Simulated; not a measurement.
**HF/3-21G run of C3H4F4O (2,2,3,3-tetrafluoro-1-propanol)**

What is the energy change on altering one bond length of C3H4F4O (2,2,3,3-tetrafluoro-1-propanol) at HF/3-21G? 

Program for the calculation: unnamed code.

57 further runs of the same task are left out: 1 that didn't finish, 56 set aside as unsound or not needed. Runs told in other sessions of the task aren't counted.

## (1) The structure to begin with

The species is C3H4F4O (12 atoms), meant as a singlet with charge 0. As SMILES, `OCC(F)(F)C(F)F`. Geometry: relaxed at PBE0-D4/def2-TZVP. This is one conformer, not always the lowest.

Bond lengths: O1–C2 1.401 Å, C2–C3 1.515 Å, C3–F4 1.348 Å, C3–F5 1.362 Å, C3–C6 1.530 Å, C6–F7 1.351 Å, C6–F8 1.345 Å, O1–H9 0.962 Å, C2–H10 1.097 Å, C2–H11 1.090 Å, C6–H12 1.093 Å. Some angles: O1–C2–C3 111.4°, C2–C3–F4 109.5°, C2–C3–F5 109.0°, C2–C3–C6 113.9°, F4–C3–F5 107.7°, F4–C3–C6 109.5°, F5–C3–C6 107.0°, C3–C6–F7 108.8°, C3–C6–F8 109.8°, F7–C6–F8 108.4°.

## (2) A single-point energy at HF/3-21G

The input, job.yaml:

```yaml
crystal:
  periodic: [false, false, false]
  atoms:
    - {symbol: O, position_ang: [0.219400, 1.742740, -0.684260]}
    - {symbol: C, position_ang: [0.950080, 0.567630, -0.464620]}
    - {symbol: C, position_ang: [0.229850, -0.361420, 0.491610]}
    - {symbol: F, position_ang: [0.994010, -1.447260, 0.725190]}
    - {symbol: F, position_ang: [0.046940, 0.280610, 1.679320]}
    - {symbol: C, position_ang: [-1.151250, -0.804240, 0.004940]}
    - {symbol: F, position_ang: [-1.008330, -1.466360, -1.163620]}
    - {symbol: F, position_ang: [-1.702680, -1.640700, 0.901800]}
    - {symbol: H, position_ang: [0.219230, 2.257150, 0.128140]}
    - {symbol: H, position_ang: [1.946670, 0.753620, -0.046450]}
    - {symbol: H, position_ang: [1.066080, 0.063840, -1.424720]}
    - {symbol: H, position_ang: [-1.810000, 0.054390, -0.147350]}
basis:
  gaussian: {orbitals: 3-21G.json}
hamiltonian: {xc: hf}
accuracy: high
output: {orbitals: {seedname: orbitals}}
```

The basis set 3-21G is read from a file made from the Basis Set Exchange's data (not shown).

Command:

```bash
dft run job.yaml --threads 1 --pin off --max-ram 3480MiB --events-out events.jsonl --progress --plain --runs-dir runs
```

The program printed:

```text
Warning: RAYON_NUM_THREADS=1 ignored (pool sized by the plan → 1); use --threads N
Functional definition: HF
  name "HF"
  exchange = exact_x
  correlation = 0
1877 factors; integrals over basis functions are off by at most 1.8e-8 eV
mean field evaluation 1: about -15922.2446 eV, gradient 4.7e1 eV
mean field evaluation 2: about -15922.9625 eV, gradient 4.8e1 eV
mean field evaluation 4: about -15927.7508 eV, gradient 3.3e0 eV
mean field evaluation 8: about -15927.8082 eV, gradient 2.3e-1 eV
mean field evaluation 16: about -15927.8085 eV, gradient 1.2e-8 eV
mean field -15927.80845996 eV, -585.3361646473 hartree, gradient 6.2e-8 eV, S^2 0.000000; 0 other end points of the search recorded, 0 dependent functions left out
reference -15927.80845996 eV, -585.3361646473 hartree; 33, 33 occupied and 47, 47 virtual orbitals, 1877 factors
Total energy: -15927.80845996 eV, -585.3361646473 hartree
```

Run time: 2.1 s. Hardware: 1 thread of Arm Neoverse V1, shared host; peak memory 0.24 GiB.

## (3) The distorted shape at the same level

The input, molecule.yaml:

```yaml
crystal:
  periodic: [false, false, false]
  atoms:
    - {symbol: O, position_ang: [0.579514, 2.207263, -1.162373]}
    - {symbol: C, position_ang: [1.310194, 1.032153, -0.942733]}
    - {symbol: C, position_ang: [0.229850, -0.361420, 0.491610]}
    - {symbol: F, position_ang: [0.994010, -1.447260, 0.725190]}
    - {symbol: F, position_ang: [0.046940, 0.280610, 1.679320]}
    - {symbol: C, position_ang: [-1.151250, -0.804240, 0.004940]}
    - {symbol: F, position_ang: [-1.008330, -1.466360, -1.163620]}
    - {symbol: F, position_ang: [-1.702680, -1.640700, 0.901800]}
    - {symbol: H, position_ang: [0.579344, 2.721673, -0.349973]}
    - {symbol: H, position_ang: [2.306784, 1.218143, -0.524563]}
    - {symbol: H, position_ang: [1.426194, 0.528363, -1.902833]}
    - {symbol: H, position_ang: [-1.810000, 0.054390, -0.147350]}
basis:
  gaussian:
    orbitals: 3-21G.json
hamiltonian:
  xc: hf
accuracy: high
output:
  orbitals: {seedname: orbitals}
```

The basis set 3-21G is read from a file made from the Basis Set Exchange's data (not shown).

Command:

```bash
dft run molecule.yaml --threads 1 --pin off --max-ram 3480MiB --events-out events.jsonl --progress --plain --runs-dir runs
```

The program printed:

```text
Warning: RAYON_NUM_THREADS=1 ignored (pool sized by the plan → 1); use --threads N
[... 4 set-up lines as earlier in the session ...]
1828 factors; integrals over basis functions are off by at most 1.5e-8 eV
mean field evaluation 1: about -15918.6709 eV, gradient 4.8e1 eV
mean field evaluation 2: about -15919.3141 eV, gradient 4.8e1 eV
mean field evaluation 4: about -15924.6072 eV, gradient 3.7e0 eV
mean field evaluation 8: about -15924.6914 eV, gradient 3.5e-1 eV
mean field evaluation 16: about -15924.6921 eV, gradient 3.9e-7 eV
mean field -15924.69210876 eV, -585.2216408529 hartree, gradient 2.1e-8 eV, S^2 0.000000; 0 other end points of the search recorded, 0 dependent functions left out
reference -15924.69210876 eV, -585.2216408529 hartree; 33, 33 occupied and 47, 47 virtual orbitals, 1828 factors
Total energy: -15924.69210876 eV, -585.2216408529 hartree
```

It took 2.1 s on 1 thread of Arm Neoverse V1, shared host; peak memory 0.23 GiB.

## (4) What came out

At HF/3-21G:

| quantity | value |
| --- | --- |
| first shape: total energy | -585.33616 Eh |
| first shape: HOMO energy | -12.78 eV |
| first shape: LUMO energy | 6.32 eV |
| first shape: HOMO–LUMO gap | 19.10 eV |
| distorted shape: total energy | -585.22164 Eh |
| distorted shape: HOMO energy | -10.30 eV |
| distorted shape: LUMO energy | 2.90 eV |
| distorted shape: HOMO–LUMO gap | 13.19 eV |
| energy change with the C2–C3 bond stretched from 1.515 to 2.273 Å | 3.116 eV |

In words: With the C2–C3 bond stretched from 1.515 to 2.273 Å the energy rises by 3.12 eV (72 kcal/mol). The first shape isn't relaxed at this level, so the change isn't measured from a minimum.
